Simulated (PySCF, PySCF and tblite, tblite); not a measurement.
# C₃H₇FO₂Si₂: a path driven as rotation about a bond, and NMR exchange, part 2 of 2

PySCF and tblite. Atoms count from 0. The steps go on from the part before.

## Step 7: Shieldings, saddle of leg 1: revPBE/pcSseg-1

The job: settings as JSON, then the geometry in Å.

```
{"job": {"kind": "nmr", "xc": "revPBE", "basis": "pcSseg-1", "pop": false}, "charge": 0, "multiplicity": 1}
O     -2.128181    -0.848970    -1.065906
C     -1.377812    -0.541821    -0.171287
Si    -1.902255     0.656199     1.245712
C     -0.018498    -1.151999    -0.029003
F     -0.057313    -2.412708     0.527516
C      1.157116    -0.597234    -0.313223
O      2.340164    -1.237516    -0.094875
Si     1.405680     1.087377    -1.131630
H     -2.074261    -0.173616     2.438149
H     -3.151422     1.290974     0.844802
H     -0.794004     1.594374     1.424281
H      2.181713    -2.115731     0.280787
H      2.187613     0.871220    -2.346819
H      2.144480     1.927200    -0.187720
H      0.086981     1.652251    -1.420786
```

Standard output:

```text
coarse grid: 14104 points
cycle   1  E = -947.1563187306  dE =  9.371e-01  |g| = 1.035e+00  |ddm| = 3.686e+00
cycle   2  E = -945.5433336899  dE =  1.613e+00  |g| = 2.913e+00  |ddm| = 3.968e+00
cycle   3  E = -947.3176296361  dE = -1.774e+00  |g| = 3.915e-01  |ddm| = 3.564e+00
cycle   4  E = -947.3421471771  dE = -2.452e-02  |g| = 2.319e-01  |ddm| = 5.828e-01
cycle   5  E = -947.3506702733  dE = -8.523e-03  |g| = 7.831e-02  |ddm| = 2.118e-01
cycle   6  E = -947.3518072185  dE = -1.137e-03  |g| = 2.369e-02  |ddm| = 8.314e-02
cycle   7  E = -947.3519353879  dE = -1.282e-04  |g| = 8.282e-03  |ddm| = 3.222e-02
cycle   8  E = -947.3519490338  dE = -1.365e-05  |g| = 3.490e-03  |ddm| = 1.030e-02
cycle   9  E = -947.3519518057  dE = -2.772e-06  |g| = 7.125e-04  |ddm| = 3.754e-03
final grid: 129104 points
cycle  10  E = -947.4511643402  dE =  2.557e-05  |g| = 2.383e-02  |ddm| = 4.841e-02
cycle  11  E = -947.4502660721  dE =  8.983e-04  |g| = 7.144e-02  |ddm| = 6.875e-02
cycle  12  E = -947.4512613455  dE = -9.953e-04  |g| = 6.311e-03  |ddm| = 5.562e-02
cycle  13  E = -947.4512692475  dE = -7.902e-06  |g| = 1.261e-03  |ddm| = 4.904e-03
cycle  14  E = -947.4512695135  dE = -2.660e-07  |g| = 2.901e-04  |ddm| = 1.095e-03
cycle  15  E = -947.4512695270  dE = -1.354e-08  |g| = 7.603e-05  |ddm| = 2.812e-04
cycle  16  E = -947.4512695280  dE = -9.163e-10  |g| = 2.733e-05  |ddm| = 8.696e-05
converged SCF energy = -947.4512695280

GIAO shielding tensors (ppm)
atom      isotropic    diamagn.    paramagn.     s11        s22        s33       span
  0 O     -587.563     398.873    -986.436  -1601.978   -503.923    343.212   1945.190
  1 C      -53.523     251.171    -304.693   -169.029    -78.805     87.266    256.295
  2 Si     418.908     881.146    -462.238    373.995    429.010    453.720     79.725
  3 C       33.305     255.560    -222.255    -48.952     49.881     98.985    147.937
  4 F      288.513     473.700    -185.187    222.461    276.536    366.542    144.080
  5 C       46.839     259.883    -213.044    -22.265     44.681    118.100    140.365
  6 O      222.118     386.038    -163.920    171.642    185.857    308.856    137.214
  7 Si     421.195     881.042    -459.847    400.830    418.031    444.724     43.895
  8 H       27.216      29.378      -2.163     24.569     26.580     30.498      5.929
  9 H       27.756      29.447      -1.692     24.790     25.828     32.649      7.859
 10 H       27.318      30.256      -2.938     24.429     27.635     29.891      5.462
 11 H       27.159      33.201      -6.043     18.946     27.868     34.662     15.716
 12 H       27.517      28.471      -0.954     24.325     25.546     32.680      8.355
 13 H       27.430      29.160      -1.731     24.609     25.640     32.040      7.431
 14 H       27.751      30.338      -2.587     24.391     27.618     31.244      6.853
```

Run time: 34 s. Hardware: 1 thread of Arm Neoverse V2, shared host; peak memory 0.7 GiB.

This run: HOMO -5.67 eV, LUMO -3.01 eV; dipole 1.95 D.

## Step 8: Shieldings, end: revPBE/pcSseg-1

The job: settings as JSON, then the geometry in Å.

```
{"job": {"kind": "nmr", "xc": "revPBE", "basis": "pcSseg-1", "pop": false}, "charge": 0, "multiplicity": 1}
O     -2.186634    -1.775666     0.547365
C     -1.315140    -0.926260     0.438190
Si    -1.829868     0.842757     0.979804
C      0.018714    -1.315039    -0.000944
F      0.223396    -2.683894     0.035152
C      1.075132    -0.606030    -0.445270
O      2.214363    -1.247767    -0.783126
Si     1.330327     1.240589    -0.810336
H     -2.873529     0.638340     1.979539
H     -2.373678     1.530178    -0.191213
H     -0.685000     1.566228     1.536622
H      2.127708    -2.204958    -0.639177
H      2.348735     1.263031    -1.858320
H      1.841899     1.866231     0.409603
H      0.079210     1.844896    -1.259987
```

Standard output:

```text
coarse grid: 14104 points
cycle   1  E = -947.1600078117  dE =  9.510e-01  |g| = 1.049e+00  |ddm| = 3.734e+00
cycle   2  E = -944.1812553912  dE =  2.979e+00  |g| = 3.241e+00  |ddm| = 5.163e+00
cycle   3  E = -947.0577281141  dE = -2.876e+00  |g| = 1.067e+00  |ddm| = 5.032e+00
cycle   4  E = -947.3450595043  dE = -2.873e-01  |g| = 2.721e-01  |ddm| = 1.259e+00
cycle   5  E = -947.3440235657  dE =  1.036e-03  |g| = 2.774e-01  |ddm| = 5.537e-01
cycle   6  E = -947.3623084192  dE = -1.828e-02  |g| = 7.383e-02  |ddm| = 3.478e-01
cycle   7  E = -947.3635603052  dE = -1.252e-03  |g| = 1.593e-02  |ddm| = 8.432e-02
cycle   8  E = -947.3636262913  dE = -6.599e-05  |g| = 4.089e-03  |ddm| = 2.596e-02
cycle   9  E = -947.3636304660  dE = -4.175e-06  |g| = 1.635e-03  |ddm| = 6.861e-03
final grid: 129104 points
cycle  10  E = -947.4632842802  dE =  1.027e-05  |g| = 2.202e-02  |ddm| = 4.492e-02
cycle  11  E = -947.4625519958  dE =  7.323e-04  |g| = 6.494e-02  |ddm| = 7.462e-02
cycle  12  E = -947.4633611975  dE = -8.092e-04  |g| = 7.159e-03  |ddm| = 6.351e-02
cycle  13  E = -947.4633714003  dE = -1.020e-05  |g| = 2.496e-03  |ddm| = 8.990e-03
cycle  14  E = -947.4633726877  dE = -1.287e-06  |g| = 9.576e-04  |ddm| = 3.072e-03
cycle  15  E = -947.4633729207  dE = -2.330e-07  |g| = 1.366e-04  |ddm| = 9.503e-04
cycle  16  E = -947.4633729251  dE = -4.384e-09  |g| = 5.458e-05  |ddm| = 1.743e-04
cycle  17  E = -947.4633729257  dE = -5.962e-10  |g| = 8.655e-06  |ddm| = 4.484e-05
converged SCF energy = -947.4633729257

GIAO shielding tensors (ppm)
atom      isotropic    diamagn.    paramagn.     s11        s22        s33       span
  0 O     -469.260     393.974    -863.234  -1372.157   -419.258    383.634   1755.791
  1 C      -24.749     252.237    -276.985   -102.459    -57.353     85.566    188.024
  2 Si     429.256     881.543    -452.286    378.827    443.486    465.456     86.629
  3 C       21.684     250.954    -229.270    -36.305     24.061     77.295    113.600
  4 F      303.435     471.342    -167.907    213.616    272.407    424.282    210.666
  5 C       25.991     258.637    -232.646    -42.423      4.416    115.981    158.404
  6 O      177.314     384.875    -207.561    102.253    147.393    282.296    180.043
  7 Si     414.182     881.054    -466.872    380.163    421.570    440.814     60.651
  8 H       27.761      29.599      -1.838     24.637     26.006     32.640      8.003
  9 H       27.468      30.074      -2.606     24.707     26.793     30.903      6.196
 10 H       27.224      30.562      -3.338     23.269     28.067     30.335      7.066
 11 H       25.769      32.949      -7.180     17.364     26.891     33.052     15.688
 12 H       27.330      28.499      -1.168     23.941     26.177     31.872      7.931
 13 H       27.116      29.196      -2.080     24.523     25.238     31.587      7.065
 14 H       27.164      30.124      -2.960     23.542     26.786     31.163      7.621
```

Run time: 35 s. Hardware: 1 thread of Arm Neoverse V2, shared host; peak memory 0.7 GiB.

In short: HOMO -5.49 eV, LUMO -2.87 eV; dipole 3.22 D.

## Step 9: The path in numbers

The job: settings as JSON, then the geometry in Å.

```
{"job": {"smiles": "O=C([SiH3])C(F)=C(O)[SiH3]", "charge": 0, "mult": 1, "motion": "rotation", "what": "diene or enone", "atoms": [1, 3], "drives": [{"terms": [["t", [0, 1, 3, 4], 0.25], ["t", [0, 1, 3, 5], 0.25], ["t", [2, 1, 3, 4], 0.25], ["t", [2, 1, 3, 5], 0.25]], "by": 180, "n": 12}], "study": "path", "level": {"kind": "nmr", "xc": "revPBE", "basis": "pcSseg-1"}, "fields": [80, 270, 400], "first": 0, "seed": 421, "kind": "path"}, "charge": 0, "multiplicity": 1}
O     -0.766869     1.055136    -0.708052
C     -0.855416     0.242076     0.221200
Si    -2.450011     0.102519     1.274036
C      0.263029    -0.591711     0.489967
F      0.161357    -1.494830     1.525336
C      1.377520    -0.480512    -0.260612
O      2.471890    -1.209523    -0.091088
Si     1.341006     0.828181    -1.655207
H     -2.933659    -1.271038     1.138168
H     -3.388109     1.082782     0.742241
H     -2.073328     0.377409     2.660266
H      2.371297    -1.837199     0.644653
H      0.428292     0.413324    -2.712922
H      2.701084     0.620331    -2.201075
H      1.347503     2.171044    -1.088823
```

Standard output:

```text
stationary points (kcal/mol above the start)
  n  kind          group   xTB      DFT    lowest mode
  0  minimum      Cs       0.00     0.00      64.4
  1  saddle       C1      18.93    12.43     -62.7
  2  minimum      C1      16.53     4.55      22.2

GFN2-xTB energies: T/K, barrier G, reaction G (kcal/mol), k forward, k back (1/s)
 150.00    17.65    15.70    1.2e-13   4.55e+09
 200.00    17.61    15.61   4.77e-07   2.74e+10
 250.00    17.57    15.51    0.00457    8.2e+10
 298.15    17.53    15.39       1.75   1.68e+11
 350.00    17.49    15.26        174   2.92e+11
 400.00    17.46    15.12   4.79e+03   4.37e+11
 500.00    17.42    14.83   5.07e+05   7.66e+11

revPBE/pcSseg-1 + D3(BJ) energies: T/K, barrier G, reaction G (kcal/mol), k forward, k back (1/s)
 150.00    11.15     3.72   0.000352       45.8
 200.00    11.11     3.63       6.01   2.76e+04
 250.00    11.07     3.52   2.19e+03   1.31e+06
 298.15    11.03     3.40   1.02e+05   1.59e+07
 350.00    11.00     3.27   1.98e+06   1.09e+08
 400.00    10.97     3.13    1.7e+07   4.38e+08
 500.00    10.92     2.84   3.51e+08   3.06e+09
```

Barriers by level (kcal/mol; entropies in cal/(mol K)). Zero-point and thermal terms come from xTB in every row. ΔG‡ leaves symmetry out; the rate counts equivalent paths (a factor of 2); effective ΔG‡, where given, is the barrier that would give that rate by Eyring's equation alone:

```
                   level    ΔE‡  with zero-point    ΔH‡  ΔS‡  ΔG‡ (298 K)  ΔE of reaction  k at 298 K (1/s)  effective ΔG‡
                GFN2-xTB  18.93            17.72  17.77  0.8        17.53           16.53               1.8          17.12
revPBE/pcSseg-1 + D3(BJ)  12.43            11.23  11.28  0.8        11.03            4.55             1e+05          10.62
```

Sites that the driver pairs across this motion, and where their lines would merge (no couplings; faster rotations or exchange between molecules can average them sooner):

```
nucleus        sites: shielding (ppm)  proton frequency (MHz)  spread (Hz)  coalescence (K)  lines at 298 K
    ¹⁷O  O0: -273.9; O0 (end): -469.3                     400        10595        not given               –
    ¹⁹F    F4: 324.7; F4 (end): 303.4                     400         8015        not given               –
   ²⁹Si  Si7: 430.7; Si7 (end): 414.2                     400         1313        not given               –
    ¹³C      C5: 17.2; C5 (end): 26.0                     400          881        not given               –
   ²⁹Si  Si2: 423.4; Si2 (end): 429.3                     400          464        not given               –
    ¹⁷O    O6: 169.9; O6 (end): 177.3                     400          404        not given               –
    ¹³C      C3: 24.7; C3 (end): 21.7                     400          302        not given               –
    ¹³C    C1: -25.9; C1 (end): -24.7                     400          115        not given               –
```

A dash: the driver gave no coalescence for this row (it judged the minor form too scarce).

Rows that set an atom against itself at the end compare its shielding in the two forms.

Lines of quadrupolar nuclei are broad, so their coalescence could hardly be seen.

## Step 10: What came out

The summary covers parts 1 to 2.

| quantity | value |
| --- | --- |
| barrier (revPBE/pcSseg-1 + D3(BJ)) | ΔE‡ 12.4, ΔG‡(298 K) 11.0 kcal/mol |
| barrier (GFN2-xTB) | ΔE‡ 18.9 kcal/mol |
| rate at 298 K | 1e+05 s⁻¹ |
| end of the path | 4.5 kcal/mol from the start |

**Reading.** The barrier is 12.4 kcal/mol at the DFT level (xTB: 18.9); with thermal terms and the count of paths the DFT value gives a rate of 1e+05 s⁻¹ at 298 K. An error of 1.4 kcal/mol changes that rate tenfold.
